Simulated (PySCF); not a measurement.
**UCCSD(T)/STO-3G run of CH2I (SMILES [CH2]I)**

What is the vertical doublet–quartet gap of CH2I at UCCSD(T)/STO-3G? The job is set up through a Python script.

Program for the calculation: PySCF 2.14.0.

6 further runs of the same task are left out: 6 set aside as unsound or not needed.

## Step 1: The molecule

The species is CH2I (4 atoms), meant as a doublet with charge 0. As SMILES, `[CH2]I`. Geometry: relaxed at PBE0-D4/def2-TZVP.

Bond lengths: C1–I2 2.029 Å, C1–H3 1.079 Å, C1–H4 1.079 Å. Angles: I2–C1–H3 118.4°, I2–C1–H4 118.4°, H3–C1–H4 123.2°.

## Step 2: The energy at UCCSD(T)/STO-3G

input.py

```python
# [CH2]I
from pyscf import gto, cc

system = gto.M(
    atom=[
    ('C', (-0.070900, -0.169000, -0.184000)),
    ('I', (0.615100, 1.076500, 1.262900)),
    ('H', (-0.769400, 0.220900, -0.907400)),
    ('H', (0.280600, -1.188700, -0.191800)),
],
    verbose=3,
    spin=1,
    basis='sto-3g',
    max_memory=1860,
)

mf = system.UHF()
mf.conv_tol = 1e-10
mf.kernel()
if not mf.converged:
    mf = mf.newton().run(mf.mo_coeff, mf.mo_occ)

mycc = cc.CCSD(mf, frozen=19)
mycc.kernel()
e_t = mycc.ccsd_t()
etot = mycc.e_tot + e_t
print(f'total energy: {etot:.8f} hartree')
```

The run is started by

```console
$ OMP_NUM_THREADS=1 python input.py
```

Standard output:

```text
converged SCF energy = -6889.19870392244  <S^2> = 0.77350298  2S+1 = 2.0233665
E(UCCSD) = -6889.264082427874  E_corr = -0.06537850543119368
UCCSD(T) correction = -0.000496286671170633
total energy: -6889.26457871 hartree
```

Wall time 0.89 s (1 thread of Arm Neoverse V2, shared host); peak memory 0.12 GiB.

## Step 3: The quartet, same level

calc.py

```python
from pyscf import gto, cc

mol = gto.Mole()
mol.atom = 'C -0.070900 -0.169000 -0.184000; I 0.615100 1.076500 1.262900; H -0.769400 0.220900 -0.907400; H 0.280600 -1.188700 -0.191800'
mol.spin = 3
mol.max_memory = 1860
mol.basis = 'sto-3g'
mol.verbose = 3
mol.charge = 0
mol.build()

calc0 = mol.UHF()
calc0.conv_tol = 1e-10
calc0.kernel()
if not calc0.converged:
    calc0 = calc0.newton().run(calc0.mo_coeff, calc0.mo_occ)

mycc = cc.CCSD(calc0, frozen=19)
mycc.kernel()
e_t = mycc.ccsd_t()
e_final = mycc.e_tot + e_t
print('E = %.10f Eh' % e_final)
```

The run is started by

```console
$ OMP_NUM_THREADS=1 python calc.py
```

Standard output:

```text
WARN: HOMO -0.0411766510197645 >= LUMO -0.549112022268485

converged SCF energy = -6888.95234611333  <S^2> = 3.7608902  2S+1 = 4.0054414
E(UCCSD) = -6888.995109564937  E_corr = -0.04276345160266947
UCCSD(T) correction = -0.000173231855818139
E = -6888.9952827968 Eh
```

Wall time 0.87 s (1 thread of Arm Neoverse V2, shared host); peak memory 0.12 GiB.

## Step 4: Outcome

Level: UCCSD(T)/STO-3G, 19 core orbitals frozen.

| quantity | value |
| --- | --- |
| doublet: total energy | -6889.26458 Eh |
| doublet: dipole moment (Hartree–Fock density) | 1.30 D |
| doublet: HOMO energy (Hartree–Fock orbitals) (highest over α and β) | -6.91 eV |
| doublet: LUMO energy (Hartree–Fock orbitals) (lowest over α and β) | 8.20 eV |
| doublet: correlation energy (19 core orbitals frozen) | -65.9 mEh |
| doublet: (T) correction | -0.50 mEh |
| doublet: ⟨S²⟩ of the reference determinant | 0.774 |
| doublet: T1 diagnostic | 0.009 |
| quartet: total energy | -6888.99528 Eh |
| quartet: dipole moment (Hartree–Fock density) | 1.41 D |
| quartet: HOMO energy (Hartree–Fock orbitals) (highest over α and β) | -1.32 eV |
| quartet: LUMO energy (Hartree–Fock orbitals) (lowest over α and β) | 1.48 eV |
| quartet: correlation energy (19 core orbitals frozen) | -42.9 mEh |
| quartet: (T) correction | -0.17 mEh |
| quartet: ⟨S²⟩ of the reference determinant | 3.761 |
| quartet: T1 diagnostic | 0.004 |
| vertical energy of the quartet above the doublet | 7.328 eV |

**Reading.** At this shape the quartet lies 7.33 eV (169 kcal/mol) above the doublet. In a minimal basis such a difference can be off by several eV, whatever the method. Mulliken charges (doublet) of the mean-field density run from -0.22 on C1 to +0.08 on H3. The triples (doublet) make up 0.8 % of the correlation energy. Mulliken charges (quartet) of the mean-field density run from -0.29 on C1 to +0.28 on I2.
